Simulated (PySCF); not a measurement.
# CH4BBrS (SMILES CSBBr): levels of theory compared

We compute a comparison of 5 runs (HF/STO-3G, HF/def2-SVP, TPSSh/6-31G, PBE0/6-31G*, PBE0/def2-SVP) of CH4BBrS. 

The results are computed with PySCF 2.14.0.

## (1) Starting point

CH4BBrS has 8 atoms, charge 0, and is taken as a singlet. SMILES: `CSBBr`. Geometry: relaxed at GFN2-xTB. This is one conformer, not always the lowest.

Bond lengths: C1–S2 1.825 Å, S2–B3 1.764 Å, B3–Br4 1.871 Å, C1–H5 1.085 Å, C1–H6 1.084 Å, C1–H7 1.085 Å, B3–H8 1.170 Å. Angles: C1–S2–B3 103.0°, S2–B3–Br4 119.5°, S2–C1–H5 109.6°, S2–C1–H6 106.9°, S2–C1–H7 109.4°, S2–B3–H8 120.8°, Br4–B3–H8 119.7°, H5–C1–H6 110.1°, H5–C1–H7 110.6°, H6–C1–H7 110.1°.

## (2) Energy and forces at HF/STO-3G (run 1)

Input file input.py:

```python
from pyscf import gto, scf

mol = gto.Mole()
mol.atom = '''
C     -0.450750     1.163210     0.446140
S      0.809030     0.423270    -0.648050
B      0.499910    -1.307140    -0.495140
Br     1.552450    -2.520840    -1.454630
H     -0.325150     0.782760     1.453950
H     -0.291190     2.235630     0.429510
H     -1.439980     0.927010     0.069150
H     -0.354330    -1.703890     0.199070
'''
mol.max_memory = 1860
mol.basis = 'sto-3g'
mol.spin = 0
mol.verbose = 3
mol.build()

calc0 = scf.RHF(mol)
calc0.conv_tol = 1e-10
calc0.kernel()
if not calc0.converged:
    calc0 = calc0.newton().run(calc0.mo_coeff, calc0.mo_occ)

etot = calc0.e_tot
print('E = %.10f Eh' % etot)
grad = calc0.nuc_grad_method().kernel()
calc0.analyze()
```

The run is started by

```bash
$ OMP_NUM_THREADS=1 python input.py
```

Output:

```text
converged SCF energy = -3002.02568916378
[... 15 lines left out ...]
MO #6   energy= -57.7427374816315  occ= 2
[... 6 lines left out ...]
MO #13  energy= -6.87971540920573  occ= 2
[... 6 lines left out ...]
MO #20  energy= -2.23384428015658  occ= 2
[... 6 lines left out ...]
MO #27  energy= -0.550873998227449 occ= 2
[... 6 lines left out ...]
MO #34  energy= 0.248777691481462  occ= 0
[... 6 lines left out ...]
MO #41  energy= 0.771578957318735  occ= 0
[... 9 lines left out ...]
Dipole moment(X, Y, Z, Debye): -1.27510,  1.41511,  1.15564
```

Wall time 5.1 s (1 thread of Intel Xeon at 2.70GHz, shared host); peak memory 0.12 GiB.

## (3) Energy and gradient at HF/def2-SVP (run 2)

Input file job.py:

```python
import pyscf.grad
from pyscf import gto

mol = gto.M(
    atom='''
C   -0.450750   1.163210   0.446140
S    0.809030   0.423270  -0.648050
B    0.499910  -1.307140  -0.495140
Br   1.552450  -2.520840  -1.454630
H   -0.325150   0.782760   1.453950
H   -0.291190   2.235630   0.429510
H   -1.439980   0.927010   0.069150
H   -0.354330  -1.703890   0.199070
''',
    max_memory=1860,
    charge=0,
    basis='def2-svp',
    verbose=4,
)

calc0 = mol.RHF()
calc0.conv_tol = 1e-10
calc0.kernel()
if not calc0.converged:
    calc0 = calc0.newton().run(calc0.mo_coeff, calc0.mo_occ)

etot = calc0.e_tot
print('E = %.10f Eh' % etot)
grad = calc0.Gradients().kernel()
calc0.analyze()
```

The run is started by

```bash
$ OMP_NUM_THREADS=1 python job.py
```

Output:

```text
PySCF version 2.14.0

[... 93 lines left out ...]
MO #8   energy= -9.82947985059984  occ= 2
[... 17 lines left out ...]
MO #26  energy= -0.60841620989952  occ= 2
[... 17 lines left out ...]
MO #44  energy= 0.436153284215702  occ= 0
[... 17 lines left out ...]
MO #62  energy= 0.929503739159402  occ= 0
[... 17 lines left out ...]
MO #80  energy= 1.98802419608916   occ= 0
[... 17 lines left out ...]
MO #98  energy= 4.17180556650934   occ= 0
[... 109 lines left out ...]
Dipole moment(X, Y, Z, Debye): -1.70854,  1.26752,  1.50492
```

Wall time 10 s (1 thread of Intel Xeon at 2.70GHz, shared host); peak memory 0.21 GiB.

## (4) Energy and gradient at TPSSh/6-31G (run 3)

Input file job.py:

```python
from pyscf import gto, dft

system = gto.M(
    atom=[
    ('C', (-0.450750, 1.163210, 0.446140)),
    ('S', (0.809030, 0.423270, -0.648050)),
    ('B', (0.499910, -1.307140, -0.495140)),
    ('Br', (1.552450, -2.520840, -1.454630)),
    ('H', (-0.325150, 0.782760, 1.453950)),
    ('H', (-0.291190, 2.235630, 0.429510)),
    ('H', (-1.439980, 0.927010, 0.069150)),
    ('H', (-0.354330, -1.703890, 0.199070)),
],
    max_memory=1860,
    spin=0,
    verbose=4,
    basis='6-31g',
)

mf = dft.RKS(system)
mf.xc = 'tpssh'
mf.grids.level = 5
mf.conv_tol = 1e-10
mf.kernel()
if not mf.converged:
    mf = mf.newton().run(mf.mo_coeff, mf.mo_occ)

energy = mf.e_tot
print('E = %.10f Eh' % energy)
grad = mf.nuc_grad_method().kernel()
mf.analyze()
```

The run is started by

```bash
$ OMP_NUM_THREADS=1 python job.py
```

Output:

```text
PySCF version 2.14.0

[... 98 lines left out ...]
MO #1   energy= -482.455056465751  occ= 2
[... 12 lines left out ...]
MO #14  energy= -5.8329148515434   occ= 2
[... 12 lines left out ...]
MO #27  energy= -0.432540244962725 occ= 2
[... 12 lines left out ...]
MO #40  energy= 0.152522824405787  occ= 0
[... 12 lines left out ...]
MO #53  energy= 0.573334998328917  occ= 0
[... 12 lines left out ...]
MO #66  energy= 3.8908317670726    occ= 0
[... 77 lines left out ...]
Dipole moment(X, Y, Z, Debye): -1.81466,  1.44082,  1.60199
```

It took 40 s on 1 thread of Intel Xeon at 2.70GHz, shared host; peak memory 0.67 GiB.

Run 4 isn't shown in full; the table further down has it.

## (5) Energy and gradient at PBE0/def2-SVP (run 5)

Input file input.xyz:

```xyz
8
CH4BBrS
C     -0.450750     1.163210     0.446140
S      0.809030     0.423270    -0.648050
B      0.499910    -1.307140    -0.495140
Br     1.552450    -2.520840    -1.454630
H     -0.325150     0.782760     1.453950
H     -0.291190     2.235630     0.429510
H     -1.439980     0.927010     0.069150
H     -0.354330    -1.703890     0.199070
```

Input file calc.py:

```python
import pyscf.grad
from pyscf import gto, dft

mol = gto.Mole()
mol.atom = 'input.xyz'
mol.verbose = 3
mol.basis = 'def2-svp'
mol.max_memory = 1860
mol.build()

mf = dft.RKS(mol)
mf.xc = 'pbe0'
mf.grids.level = 5
mf.conv_tol = 1e-10
mf.kernel()
if not mf.converged:
    mf = mf.newton().run(mf.mo_coeff, mf.mo_occ)

etot = mf.e_tot
print('E(%s) = %.9f' % ('PBE0', etot))
grad = mf.Gradients().kernel()
mf.analyze()
```

The run is started by

```bash
$ OMP_NUM_THREADS=1 python calc.py
```

Output:

```text
converged SCF energy = -3036.76034079076
[... 22 lines left out ...]
MO #13  energy= -6.57518749200016  occ= 2
[... 16 lines left out ...]
MO #30  energy= -0.341024596105335 occ= 2
[... 16 lines left out ...]
MO #47  energy= 0.414315275101889  occ= 0
[... 16 lines left out ...]
MO #64  energy= 0.76686092688907   occ= 0
[... 16 lines left out ...]
MO #81  energy= 1.75736814431051   occ= 0
[... 16 lines left out ...]
MO #98  energy= 3.71579713934691   occ= 0
[... 9 lines left out ...]
Dipole moment(X, Y, Z, Debye): -1.43998,  1.37954,  1.28543
```

Run time: 33 s. Hardware: 1 thread of Intel Xeon at 2.70GHz, shared host; peak memory 0.97 GiB.

## (6) All runs side by side

```
run                              level  integration grid   energy (Eh)  dipole moment (D)  HOMO energy (eV)  LUMO energy (eV)  wall time
  1                          HF/STO-3G                 –  -3002.025689               2.23             -7.66              6.77      5.1 s
  2                        HF/def2-SVP                 –  -3034.396411               2.61            -10.18              2.45       10 s
  3                        TPSSh/6-31G                 5  -3037.263590               2.82             -7.07             -1.57       40 s
  4  PBE0/6-31G* (spherical functions)                 5  -3036.915147               2.60             -7.56             -1.09       35 s
  5                      PBE0/def2-SVP                 5  -3036.760341               2.37             -7.54             -1.09       33 s
```

## (7) Results

```
                       quantity           value
            run 5: total energy  -3036.76034 Eh
           run 5: dipole moment          2.37 D
             run 5: HOMO energy        -7.54 eV
             run 5: LUMO energy        -1.09 eV
           run 5: HOMO–LUMO gap         6.45 eV
run 5: largest force on an atom      0.902 eV/Å
```

What this shows: The dipole moment (its size) runs from 2.23 D (HF/STO-3G) to 2.82 D (TPSSh/6-31G). The two ends differ in method and basis. The HOMO–LUMO gap runs from 5.50 eV (TPSSh/6-31G) to 14.43 eV (HF/STO-3G). Totals of different functionals can't be ranked against each other. In run 1 the basis is minimal, so the values are rough. All runs together took 2 min, the longest 40 s.
